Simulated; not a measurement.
# P2C3: one candidate of a structure search

The task: take a trial cell of P2C3 to zero force and stress.

Program: an electronic-structure code. Level of theory: DFT PBE, scalar-relativistic, plane waves, PAW. These are calculated values, not measurements.

**1. The structure to begin with**

It takes space group R32 (No. 155, trigonal). The conventional cell has a = 5.702 Å, b = 5.702 Å, c = 7.082 Å, α = 90.00°, β = 90.00°, γ = 120.00°. P (site symmetry 3) has 6 C at 2.25 to 2.27 Å as nearest neighbours. Around C (site symmetry 2) lie 4 P at 2.25 to 2.27 Å and 4 C at 2.48 to 2.52 Å.

Coordinates:

```xyz
5
Lattice="2.8509 1.6459 2.3606 -2.8509 1.6459 2.3606 0.0000 -3.2919 2.3606" Properties=species:S:1:pos:R:3 pbc="T T T"
P     0.0000    0.0000    1.7990
P     0.0000    0.0000    5.2827
C    -1.4527    0.0000    3.5409
C     0.7264   -1.2581    3.5409
C     0.7264    1.2581    3.5409
```

A structure generator made this guess: species swapped into a database cell of Ni3S2 (R32, No. 155), with C on the Ni sites and P on the S sites. Lengths come from tabulated atomic sizes and are only a guess.

**2. A first look at the guess**

input.yaml reads:

```yaml
crystal:
  lattice:
    - [2.85086496, 1.64594765, 2.3605777]
    - [-2.85086496, 1.64594765, 2.3605777]
    - [0.0, -3.29189531, 2.3605777]
  atoms:
    - { symbol: P, position: [0.25403896, 0.25403896, 0.25403896] }
    - { symbol: P, position: [0.74596104, 0.74596104, 0.74596104] }
    - { symbol: C, position: [0.2452097, 0.7547903, 0.5] }
    - { symbol: C, position: [0.5, 0.2452097, 0.7547903] }
    - { symbol: C, position: [0.7547903, 0.5, 0.2452097] }
basis:
  ecutwfc: 420
kpoints:
  mp_grid: { grid: [6, 6, 6] }
hamiltonian:
  xc: pbe
scf:
  occupations: { method: gaussian, width: 0.1 }
  lower_state_search: "off"
output:
  forces: true
  stress: true
  eigenvalues: true
```

Command:

```console
> dft run input.yaml --threads 1 --pin off --max-ram 2560MiB --backend cpu --events-out ev --progress --plain --runs-dir out
```

Output, cut to the lines that bear on the results:

```text
[...]
SCF converged after 6 iterations
Free energy (F): -2252.414206 eV
[...]
E sigma→0 (E₀):  -2252.407886 eV
Entropy (-TS):   -0.012640 eV (-2.528 meV/atom)
Fermi energy:    7.128088 eV
[...]
--- Forces (eV/Å), atoms counted from 1 ---
  atom   1  P      0.00000000    -0.00000000     1.71440248
  atom   2  P      0.00000000     0.00000000    -1.71440248
  atom   3  C     -0.49770081    -0.00000000     0.00000000
  atom   4  C      0.24885040    -0.43102154    -0.00000000
  atom   5  C      0.24885040     0.43102154     0.00000000
[...]
--- Stress (GPa, compression-positive) ---
      -26.724090       0.000000      -0.000000
        0.000000     -26.724090      -0.000000
       -0.000000      -0.000000     -20.748009
  P = ⅓ Tr σ = -24.7321 GPa (-247.321 kbar)
--- Band table (eV; the first three rows and the last of 32) ---
  k-point 0: bands = ["-8.5164", "-2.6948", "-2.1200", "-2.1200", "0.6454", "2.0993", "2.0993", "4.7008", "4.9441", "4.9441", "5.4519", "6.1127", "6.1127", "10.1928", "10.1928", "10.4307"]
[...]
```

Run time: 4.3 s. Hardware: 1 thread of Intel Xeon at 2.70GHz, shared host; peak memory 0.36 GiB.

Read-out: pressure -24.7 GPa, largest force 1.71 eV/Å, gap on this mesh none (metal). A guess like this is first relaxed loosely on the coarse mesh.

**3. Spin check on a coarse mesh**

Edit input.yaml of step 2 so:

```diff
@@ -8,5 +8,5 @@
     - { symbol: P, position: [0.74596104, 0.74596104, 0.74596104] }
-    - { symbol: C, position: [0.2452097, 0.7547903, 0.5] }
-    - { symbol: C, position: [0.5, 0.2452097, 0.7547903] }
-    - { symbol: C, position: [0.7547903, 0.5, 0.2452097] }
+    - { symbol: C, position: [0.2452097, 0.7547903, 0.5], spin: 1.0 }
+    - { symbol: C, position: [0.5, 0.2452097, 0.7547903], spin: 1.0 }
+    - { symbol: C, position: [0.7547903, 0.5, 0.2452097], spin: 1.0 }
 basis:
@@ -24 +24,4 @@
   eigenvalues: true
+  populations: true
+magnetization:
+  spin_polarized: true
```

Command:

```console
> dft run input.yaml --threads 1 --pin off --max-ram 2560MiB --backend cpu --events-out ev --progress --plain --runs-dir out
```

Output, cut to the lines that bear on the results:

```text
[...]
SCF converged after 17 iterations
Magnetization: -0.0000 μB (11.0000 up, 11.0000 down)
Absolute magnetization: 0.0000 μB (∫|ρ↑−ρ↓|, with the PAW one-centre terms)
Spin contamination: 0.0000 ħ² per cell (⟨S²⟩ above its minimum at these occupations)
[...]
  k-point 0 ↑: bands = ["-8.5164", "-2.6949", "-2.1200", "-2.1200", "0.6454", "2.0993", "2.0993", "4.7008", "4.9441", "4.9441", "5.4519", "6.1127", "6.1127", "10.1927", "10.1927", "10.4307", "10.8313", "11.7505"]
[...]
--- Löwdin populations: 5 sites ---
  site symbol       q [e]    m [muB]
     0      P      4.2338     0.0000
     1      P      4.2338     0.0000
     2      C      4.4362    -0.0000
     3      C      4.4362    -0.0000
     4      C      4.4362    -0.0000
  spilling = 0.010178 (of n_electrons = 22.000000)
```

Wall time 18 s (1 thread of Intel Xeon at 2.70GHz, shared host); peak memory 0.39 GiB.

By site:

| atom | Löwdin electrons |
| --- | --- |
| P1 | 4.23 |
| P2 | 4.23 |
| C3 | 4.44 |
| C4 | 4.44 |
| C5 | 4.44 |

The Löwdin counts miss 0.22 of the 22 electrons, which the atomic orbitals do not span, so they are no charges.

The same cell is solved with trial moments on C. The largest site moment that stays is 0.00 μB and the cell's total 0.00 μB. The workflow keeps spin only above 0.25 μB on a site, so the next run goes without spin.

**4. Coarse relaxation**

input.yaml reads:

```yaml
crystal:
  lattice:
    - [2.85086496, 1.64594765, 2.3605777]
    - [-2.85086496, 1.64594765, 2.3605777]
    - [0.0, -3.29189531, 2.3605777]
  atoms:
    - { symbol: P, position: [0.25403896, 0.25403896, 0.25403896] }
    - { symbol: P, position: [0.74596104, 0.74596104, 0.74596104] }
    - { symbol: C, position: [0.2452097, 0.7547903, 0.5] }
    - { symbol: C, position: [0.5, 0.2452097, 0.7547903] }
    - { symbol: C, position: [0.7547903, 0.5, 0.2452097] }
basis:
  ecutwfc: 420
kpoints:
  mp_grid: { grid: [6, 6, 6] }
hamiltonian:
  xc: pbe
scf:
  occupations: { method: gaussian, width: 0.1 }
  lower_state_search: "off"
output:
  forces: true
  stress: true
  eigenvalues: true
relax:
  adjacent_minimum: "off"
  f_tol: 0.04
  max_steps: 70
  cell: { stress_tol: 0.4 }
```

Command:

```console
> dft run input.yaml --threads 1 --pin off --max-ram 2560MiB --backend cpu --events-out ev --progress --plain --runs-dir out
```

Output:

```text
Warning: RAYON_NUM_THREADS=1 ignored (pool sized by the plan → 1); use --threads N
Engine: dft, x86_64-unknown-linux-gnu
Pseudopotentials: kind: paw
Pseudopotential: P, paw, valence charge 5, recommended cutoff 420 eV (normal), P.paw
Pseudopotential: C, paw, valence charge 4, recommended cutoff 420 eV (normal), C.paw
Functional definition: PBE
  parameter kappa = 0.804
  parameter beta = 0.06672455060314922
  exchange = pbe_x(kappa = kappa, mu = beta*pi^2/3)
  correlation = pbe_c(beta = beta)
Crystal: 5 atoms, lattice volume = 66.460 Å³
Basis set: ecut = 420 eV, 1321 PW (Γ), exchange–correlation on 60×60×60 points (8 copies of the dense FFT grid, shifted against one another)
Bands: 16, of which v1, the nominal top of the filled ones, is band 11 counted from 1 (10 counted from 0)
Symmetry: 6 space group operations
Space group: R32 (ITA 155), of the structure as read, at distance tolerance 4.1e-5 Å
k-points: 32 of 216 (time reversal used)
Non-local potential: P, projectors of the file, l = 0: 2, l = 1: 2, l = 2: 2
Non-local potential: C, projectors of the file, l = 0: 2, l = 1: 2, l = 2: 1
PAW form: soft (Blöchl's): semilocal exchange-correlation on the pseudo side does not see the compensation charge
PAW one-centre angular grid: P, 110 points (default); XC on 64 Gauss nodes
PAW one-centre angular grid: C, 110 points (default); XC on 64 Gauss nodes
Initial density: superposition of atomic densities (neutral atoms: chi_scale 0, normalization atom), corrected by the library's trained network
Initial wavefunctions: pseudopotential atomic-orbital guess
Functional: x = pbe(κ = 0.804, μ = 0.2195149727645171), c = pbe(β = 0.06672455060314922)
SCF iter   1: F=—  HF=-2252.416669 eV  |F-HF|=—  |Δ(HF+E_count)|=         —  Δρ=3.64e-3  dr2=6.22e-3  ethr=1.77e-3  ⟨swp⟩=6.4  Hψ=3061  notcnv=0
preconditioner: auto → Kerker (q_TF=auto, 2.269 Å⁻¹)  [metal: Δε(μ)=0.063 eV  Ē_g=8.536 eV  σ=0.100 eV  W_gap=0.32  n_scr=18 (ndim 8)  ℏωp=21.4 eV  f_vac=0.000  D(μ)=2.46/eV (n_scr^D=18)]
SCF iter   2: F=—  HF=-2252.414046 eV  |F-HF|=—  |Δ(HF+E_count)|=   2.62e-3  Δρ=1.98e-3  dr2=1.85e-3  ethr=2.83e-5  ⟨swp⟩=2.0  Hψ=985  notcnv=0  defer=1
SCF iter   3: F=—  HF=-2252.414210 eV  |F-HF|=—  |Δ(HF+E_count)|=   1.65e-4  Δρ=3.02e-4  dr2=9.17e-5  ethr=8.40e-6  ⟨swp⟩=2.6  Hψ=882  notcnv=0  defer=1
SCF iter   4: F=—  HF=-2252.414203 eV  |F-HF|=—  |Δ(HF+E_count)|=   7.77e-6  Δρ=1.29e-4  dr2=1.25e-5  ethr=4.17e-7  ⟨swp⟩=2.5  Hψ=797  notcnv=0  defer=1
SCF iter   5: F=—  HF=-2252.414206 eV  |F-HF|=—  |Δ(HF+E_count)|=   3.39e-6  Δρ=3.07e-5  dr2=7.68e-7  ethr=5.67e-8  ⟨swp⟩=2.7  Hψ=899  notcnv=0  defer=1
SCF iter   6: F=-2252.414206 eV  HF=-2252.414206 eV  |F-HF|=1.25e-8  |Δ(HF+E_count)|=   3.09e-7  Δρ=7.51e-6  dr2=4.76e-8  ethr=4.55e-10  ⟨swp⟩=8.2  Hψ=2685  notcnv=0
SCF 1 converged in 6 iterations: F = -2252.414206 eV  dr2 = 4.76e-8
relax step   1: F+E_penalty+E_count = -2252.41420634 eV  Δ(F+E_penalty+E_count) = +0.000e0 eV  max|allowed force component| = 1.714e0 eV/Å  Δτ_max = 0.0000 Å  P = -24.732 GPa  Ω = 66.460 Å³  (6 SCF iters, dr2 threshold 1.00e-7 eV, accepted)
Crystal: 5 atoms, lattice volume = 59.006 Å³
Basis set: ecut = 420 eV, 1171 PW (Γ), exchange–correlation on 60×60×60 points (8 copies of the dense FFT grid, shifted against one another)
Initial density: handed on by an earlier stage of this run
Initial wavefunctions: those handed on with the density
iter 1 solved again at ethr=1.67e-3 eV; its pass at ethr=3.10e-3 eV (dr2=3.67e-1 eV) is discarded
SCF iter   1: F=—  HF=-2254.125253 eV  |F-HF|=—  |Δ(HF+E_count)|=         —  Δρ=2.27e-2  dr2=3.68e-1  ethr=1.67e-3  ⟨swp⟩=1.0  Hψ=4110  notcnv=0
preconditioner: auto → none  [insulator: Δε(μ)=0.139 eV  Ē_g=9.384 eV  σ=0.100 eV  W_gap=0.65  n_scr=12 (ndim 8)  ℏωp=22.7 eV  f_vac=0.000  D(μ)=1.69/eV (n_scr^D=12)  ε∞_Penn≈6.8]
SCF iter   2: F=—  HF=-2254.038684 eV  |F-HF|=—  |Δ(HF+E_count)|=   8.66e-2  Δρ=5.36e-3  dr2=1.29e-2  ethr=1.67e-3  ⟨swp⟩=2.3  Hψ=915  notcnv=0  defer=2
SCF iter   3: F=—  HF=-2254.037272 eV  |F-HF|=—  |Δ(HF+E_count)|=   1.41e-3  Δρ=2.08e-3  dr2=1.70e-3  ethr=5.85e-5  ⟨swp⟩=2.2  Hψ=854  notcnv=0  defer=3
SCF iter   4: F=—  HF=-2254.037349 eV  |F-HF|=—  |Δ(HF+E_count)|=   7.65e-5  Δρ=4.49e-4  dr2=1.25e-4  ethr=7.72e-6  ⟨swp⟩=2.8  Hψ=870  notcnv=0  defer=3
SCF iter   5: F=—  HF=-2254.037327 eV  |F-HF|=—  |Δ(HF+E_count)|=   2.23e-5  Δρ=1.00e-4  dr2=2.80e-6  ethr=5.67e-7  ⟨swp⟩=2.0  Hψ=752  notcnv=0  defer=3
SCF iter   6: F=-2254.037328 eV  HF=-2254.037328 eV  |F-HF|=3.09e-8  |Δ(HF+E_count)|=   1.58e-6  Δρ=1.01e-5  dr2=2.58e-8  ethr=2.27e-9  ⟨swp⟩=8.0  Hψ=2862  notcnv=0
SCF 2 converged in 6 iterations: F = -2254.037328 eV  dr2 = 2.58e-8
relax step   2: F+E_penalty+E_count = -2254.03732814 eV  Δ(F+E_penalty+E_count) = -1.623e0 eV  max|allowed force component| = 1.268e0 eV/Å  Δτ_max = 0.0991 Å  P = -23.516 GPa  Ω = 59.006 Å³  energy of the carried Pulay correction = +9.515e-3 eV  (6 SCF iters, dr2 threshold 5.00e-7 eV, accepted)
Crystal: 5 atoms, lattice volume = 52.137 Å³
Basis set: ecut = 420 eV, 1009 PW (Γ), exchange–correlation on 60×60×60 points (8 copies of the dense FFT grid, shifted against one another)
iter 1 solved again at ethr=1.75e-3 eV; its pass at ethr=3.10e-3 eV (dr2=3.85e-1 eV) is discarded
SCF iter   1: F=—  HF=-2255.497478 eV  |F-HF|=—  |Δ(HF+E_count)|=         —  Δρ=2.65e-2  dr2=3.86e-1  ethr=1.75e-3  ⟨swp⟩=1.0  Hψ=4006  notcnv=0
preconditioner: auto → Kerker (q_TF=auto, 2.363 Å⁻¹)  [metal: Δε(μ)=0.029 eV  Ē_g=10.348 eV  σ=0.100 eV  W_gap=0.16  n_scr=12 (ndim 8)  ℏωp=24.1 eV  f_vac=0.000  D(μ)=2.80/eV (n_scr^D=26)]
SCF iter   2: F=—  HF=-2255.406059 eV  |F-HF|=—  |Δ(HF+E_count)|=   9.14e-2  Δρ=9.95e-3  dr2=4.82e-2  ethr=1.75e-3  ⟨swp⟩=2.7  Hψ=932  notcnv=0
SCF iter   3: F=—  HF=-2255.394915 eV  |F-HF|=—  |Δ(HF+E_count)|=   1.11e-2  Δρ=3.31e-3  dr2=5.71e-3  ethr=2.19e-4  ⟨swp⟩=2.4  Hψ=843  notcnv=0
SCF iter   4: F=—  HF=-2255.394542 eV  |F-HF|=—  |Δ(HF+E_count)|=   3.73e-4  Δρ=5.93e-4  dr2=1.99e-4  ethr=2.60e-5  ⟨swp⟩=2.0  Hψ=860  notcnv=0
SCF iter   5: F=—  HF=-2255.394661 eV  |F-HF|=—  |Δ(HF+E_count)|=   1.19e-4  Δρ=1.21e-4  dr2=8.36e-6  ethr=9.03e-7  ⟨swp⟩=2.6  Hψ=866  notcnv=0
SCF iter   6: F=-2255.394668 eV  HF=-2255.394668 eV  |F-HF|=2.63e-7  |Δ(HF+E_count)|=   6.13e-6  Δρ=2.57e-5  dr2=4.32e-7  ethr=2.27e-9  ⟨swp⟩=5.3  Hψ=3066  notcnv=0
SCF 3 converged in 6 iterations: F = -2255.394668 eV  dr2 = 4.32e-7
relax step   3: F+E_penalty+E_count = -2255.39466780 eV  Δ(F+E_penalty+E_count) = -1.357e0 eV  max|allowed force component| = 1.209e0 eV/Å  Δτ_max = 0.0770 Å  P = -17.189 GPa  Ω = 52.137 Å³  energy of the carried Pulay correction = +1.935e-2 eV  (6 SCF iters, dr2 threshold 5.00e-7 eV, accepted)
[... from here on, the SCF cycles and remarks between the steps are left out ...]
relax step   4: F+E_penalty+E_count = -2256.18680805 eV  Δ(F+E_penalty+E_count) = -7.921e-1 eV  max|allowed force component| = 7.136e-1 eV/Å  Δτ_max = 0.1176 Å  P = -0.269 GPa  Ω = 46.153 Å³  energy of the carried Pulay correction = +2.889e-2 eV  (6 SCF iters, dr2 threshold 5.00e-7 eV, accepted)
relax step   5: F+E_penalty+E_count = -2256.26259001 eV  Δ(F+E_penalty+E_count) = -7.578e-2 eV  max|allowed force component| = 4.819e-1 eV/Å  Δτ_max = 0.0733 Å  P = +5.180 GPa  Ω = 45.162 Å³  energy of the carried Pulay correction = +3.057e-2 eV  (6 SCF iters, dr2 threshold 5.00e-7 eV, accepted)
relax step   6: F+E_penalty+E_count = -2256.28596956 eV  Δ(F+E_penalty+E_count) = -2.338e-2 eV  max|allowed force component| = 2.038e-1 eV/Å  Δτ_max = 0.0468 Å  P = +6.128 GPa  Ω = 45.182 Å³  energy of the carried Pulay correction = +3.054e-2 eV  (6 SCF iters, dr2 threshold 5.00e-7 eV, accepted)
relax step   7: F+E_penalty+E_count = -2256.32096669 eV  Δ(F+E_penalty+E_count) = -3.500e-2 eV  max|allowed force component| = 2.248e-1 eV/Å  Δτ_max = 0.0021 Å  P = +1.396 GPa  Ω = 46.209 Å³  energy of the carried Pulay correction = +2.880e-2 eV  (6 SCF iters, dr2 threshold 5.00e-7 eV, accepted)
relax step   8: F+E_penalty+E_count = -2256.33519512 eV  Δ(F+E_penalty+E_count) = -1.423e-2 eV  max|allowed force component| = 8.106e-2 eV/Å  Δτ_max = 0.0420 Å  P = +1.729 GPa  Ω = 46.792 Å³  energy of the carried Pulay correction = +2.783e-2 eV  (6 SCF iters, dr2 threshold 5.00e-7 eV, accepted)
relax step   9: F+E_penalty+E_count = -2256.33909227 eV  Δ(F+E_penalty+E_count) = -3.897e-3 eV  max|allowed force component| = 1.779e-2 eV/Å  Δτ_max = 0.0036 Å  P = +0.023 GPa  Ω = 47.137 Å³  energy of the carried Pulay correction = +2.725e-2 eV  (5 SCF iters, dr2 threshold 5.00e-7 eV, accepted)
relax step  10: F+E_penalty+E_count = -2256.33930622 eV  Δ(F+E_penalty+E_count) = -2.139e-4 eV  max|allowed force component| = 4.849e-3 eV/Å  Δτ_max = 0.0045 Å  P = -0.018 GPa  Ω = 47.210 Å³  energy of the carried Pulay correction = +2.713e-2 eV  (3 SCF iters, dr2 threshold 4.66e-7 eV, accepted)
Basis set: ecut = 420 eV, 919 PW (Γ), exchange–correlation on 50×50×50 points (8 copies of the dense FFT grid, shifted against one another)
Initial wavefunctions: pseudopotential atomic-orbital guess (no wavefunctions were taken with the density)
iter 1 solved again at ethr=4.63e-7 eV; its pass at ethr=3.10e-3 eV (dr2=1.02e-4 eV) is discarded
SCF iter   1: F=—  HF=-2256.330933 eV  |F-HF|=—  |Δ(HF+E_count)|=         —  Δρ=5.43e-4  dr2=1.95e-5  ethr=4.63e-7  ⟨swp⟩=3.0  Hψ=4521  notcnv=0
preconditioner: auto → Kerker (q_TF=auto, 2.402 Å⁻¹)  [metal: Δε(μ)=0.050 eV  Ē_g=11.115 eV  σ=0.100 eV  W_gap=0.27  n_scr=12 (ndim 8)  ℏωp=25.3 eV  f_vac=0.000  D(μ)=1.26/eV (n_scr^D=6)]
SCF iter   2: F=—  HF=-2256.330896 eV  |F-HF|=—  |Δ(HF+E_count)|=   3.70e-5  Δρ=2.88e-4  dr2=4.78e-6  ethr=8.84e-8  ⟨swp⟩=2.0  Hψ=860  notcnv=0
SCF iter   3: F=—  HF=-2256.330915 eV  |F-HF|=—  |Δ(HF+E_count)|=   1.95e-5  Δρ=2.90e-5  dr2=6.22e-8  ethr=2.17e-8  ⟨swp⟩=2.0  Hψ=847  notcnv=0
SCF iter   4: F=—  HF=-2256.330915 eV  |F-HF|=—  |Δ(HF+E_count)|=   5.37e-8  Δρ=2.64e-6  dr2=2.68e-9  ethr=1.45e-11  ⟨swp⟩=4.0  Hψ=2692  notcnv=0
SCF iter   5: F=-2256.330915 eV  HF=-2256.330915 eV  |F-HF|=8.64e-12  |Δ(HF+E_count)|=  9.91e-10  Δρ=5.90e-7  dr2=2.02e-10  ethr=1.22e-11  ⟨swp⟩=2.0  Hψ=1854  notcnv=0
SCF 11 converged in 5 iterations: F = -2256.330915 eV  dr2 = 2.02e-10
relax step  11: F+E_penalty+E_count = -2256.33091497 eV  Δ(F+E_penalty+E_count) = +8.391e-3 eV  max|allowed force component| = 4.971e-3 eV/Å  Δτ_max = 0.0000 Å  P = -0.291 GPa  Ω = 47.210 Å³  stress off target by 3.23e-1 GPa  SCF on the basis re-selected at this cell (its energy is not comparable with the rows above)  (5 SCF iters)
basis re-selected at this cell: Δ(F+E_penalty+E_count) = +8.391e-3 eV, ΔP = -0.273 GPa vs the last step (what re-selecting the basis moved, of the pressure what is left beyond the Pulay correction that the steps carried, after the strain that the cell walked since its last selection, with what the two solves' SCF thresholds leave and, on support functions, any second-order correction that the steps lacked; it is no measure of the basis error at this ecutwfc). The dense FFT grid was sized anew with the basis: this SCF ran on 25×25×25 points, the steps before it on 30×30×30, so part of this shift can come from that change (see relax.cell in the input reference). This SCF's stress stands 3.23e-1 GPa from its target on what of the cell is left free (relax.cell.stress_tol is 4.00e-1 GPa) and its largest allowed force component is 4.97e-3 eV/Å (relax.f_tol is 4.00e-2 eV/Å): within both
SCF converged after 5 iterations
Free energy (F): -2256.330915 eV
Harris-Foulkes:  -2256.330915 eV  (|F-HF|=8.64e-12)
Internal energy: -2256.324613 eV  (E = F + TS)
E sigma→0 (E₀):  -2256.327764 eV
Entropy (-TS):   -0.006302 eV (-1.260 meV/atom)
Fermi energy:    11.746556 eV
--- Per-component energies (eV) ---
  E_band       = 85.502664
  E_kinetic    = 412.432580
  E_local      = -279.907773  (includes V_loc(G=0)·N_el)
  E_nonlocal   = 145.627081
  E_hartree    = 71.558012
  E_xc         = -269.755756
  E_vxc        = -303.914748  (∫ρ·V_xc dr)
  E_paw        = -1433.603627  (= ΣΔE_a)
  E_vpaw       = -31.850658  (= ΣTr[D̂ρ^β])
  E_aug_tail   = 0.000023  (compensation charges beyond the density's cutoff)
  E_ewald      = -902.675154
  E_smearing   = -0.006302  (= −TS)
  E_closure    = 0.000000  (closes the sum)
  Σ components = -2256.330915   (vs F -2256.330915, Δ=0.00e0)
--- Forces (eV/Å), atoms counted from 1 ---
  atom   1  P      0.00000000     0.00000000    -0.00317991
  atom   2  P      0.00000000    -0.00000000     0.00317991
  atom   3  C     -0.00497109    -0.00000000     0.00000000
  atom   4  C      0.00248554    -0.00430509    -0.00000000
  atom   5  C      0.00248554     0.00430509     0.00000000
  max |Σ_I F_I| component: 1.48e-16 eV/Å
--- Stress (GPa, compression-positive) ---
       -0.274910      -0.000000      -0.000000
       -0.000000      -0.274910       0.000000
       -0.000000       0.000000      -0.323433
  P = ⅓ Tr σ = -0.2911 GPa (-2.911 kbar)
--- Band table (eV; the first three rows and the last of 32) ---
  k-point 0: bands = ["-7.2164", "0.2108", "0.2108", "0.5960", "4.7514", "5.7807", "5.7807", "7.2908", "7.2908", "10.5571", "10.7316", "10.7316", "13.6737", "14.2537", "14.2537", "15.3212"]
  k-point 1: bands = ["-6.9559", "-1.3820", "0.5057", "1.7252", "4.3219", "5.2877", "6.3628", "6.8933", "8.1276", "9.5268", "10.0671", "11.5337", "13.7308", "14.6424", "14.9595", "15.4536"]
  k-point 2: bands = ["-6.1855", "-3.2500", "1.1460", "2.8980", "3.6715", "4.6701", "5.7742", "6.9181", "8.2610", "9.2681", "10.0298", "12.0556", "13.6196", "15.0421", "16.0997", "16.6439"]
  k-point 31: bands = ["-2.3161", "-1.9523", "-1.4318", "-1.4318", "1.3138", "3.2804", "3.2804", "3.9227", "12.2173", "12.2173", "13.7125", "13.7125", "16.2550", "17.3653", "18.9875", "18.9875"]
--- Relaxed structure (10 steps of the walk, 10 accepted, 1 SCFs on fresh bases) ---
  F+E_penalty+E_count = -2256.33091497 eV   max|allowed force component| = 4.971e-3 eV/Å   (the final SCF, on the basis selected at the relaxed cell)
  cell:  # Å, volume = 47.2101 Å³
    - [2.4721464852663746, 1.4272944371702878, 2.229953329071877]
    - [-2.4721464852663746, 1.4272944371702878, 2.229953329071877]
    - [-3.236717768473075e-17, -2.854588879063897, 2.229953326048688]
  atoms:
    - { symbol: P, position: [0.2693017992506768, 0.2693017992506768, 0.26930179925067677] }
    - { symbol: P, position: [0.7306982007493232, 0.7306982007493232, 0.7306982007493232] }
    - { symbol: C, position: [0.17884620699852327, 0.8211537930014766, 0.5] }
    - { symbol: C, position: [0.5, 0.17884620699852338, 0.8211537930014767] }
    - { symbol: C, position: [0.8211537930014767, 0.5, 0.17884620699852333] }
```

It took 51 s on 1 thread of Intel Xeon at 2.70GHz, shared host; peak memory 0.38 GiB.

The steps of the relaxation:

| step | energy from step 1 (eV/cell) | largest force component (eV/Å) | pressure (GPa) | volume (Å³) |
| --- | --- | --- | --- | --- |
| 1 | 0.0000 | 1.7144 | -24.73 | 66.46 |
| 2 | -1.6231 | 1.2685 | -23.52 | 59.01 |
| 3 | -2.9805 | 1.2086 | -17.19 | 52.14 |
| 4 | -3.7726 | 0.7136 | -0.27 | 46.15 |
| 5 | -3.8484 | 0.4819 | 5.18 | 45.16 |
| 6 | -3.8718 | 0.2038 | 6.13 | 45.18 |
| 7 | -3.9068 | 0.2248 | 1.40 | 46.21 |
| 8 | -3.9210 | 0.0811 | 1.73 | 46.79 |
| 9 | -3.9249 | 0.0178 | 0.02 | 47.14 |
| 10 | -3.9251 | 0.0048 | -0.02 | 47.21 |
| 11 | -3.9167 | 0.0050 | -0.29 | 47.21 |

Step 1 is the start. Step 11 repeats the geometry before it on a plane-wave basis chosen anew for that cell, so its energy need not be comparable with the rows above.

Lengths and angles in the start's conventional setting:

|  | before | after | change |
| --- | --- | --- | --- |
| a (Å) | 5.702 | 4.944 | -13.3 % |
| b (Å) | 5.702 | 4.944 | -13.3 % |
| c (Å) | 7.082 | 6.690 | -5.5 % |
| volume (Å³/atom) | 13.29 | 9.44 | -29.0 % |
| shortest distance (Å) | 2.246 | 1.814 | -19.3 % |
| space group (0.01 Å) | R32 | R32 | same |

The run keeps the 6 symmetry operations of the start, so it could not have lowered the symmetry.

[end of part 1 of 2]
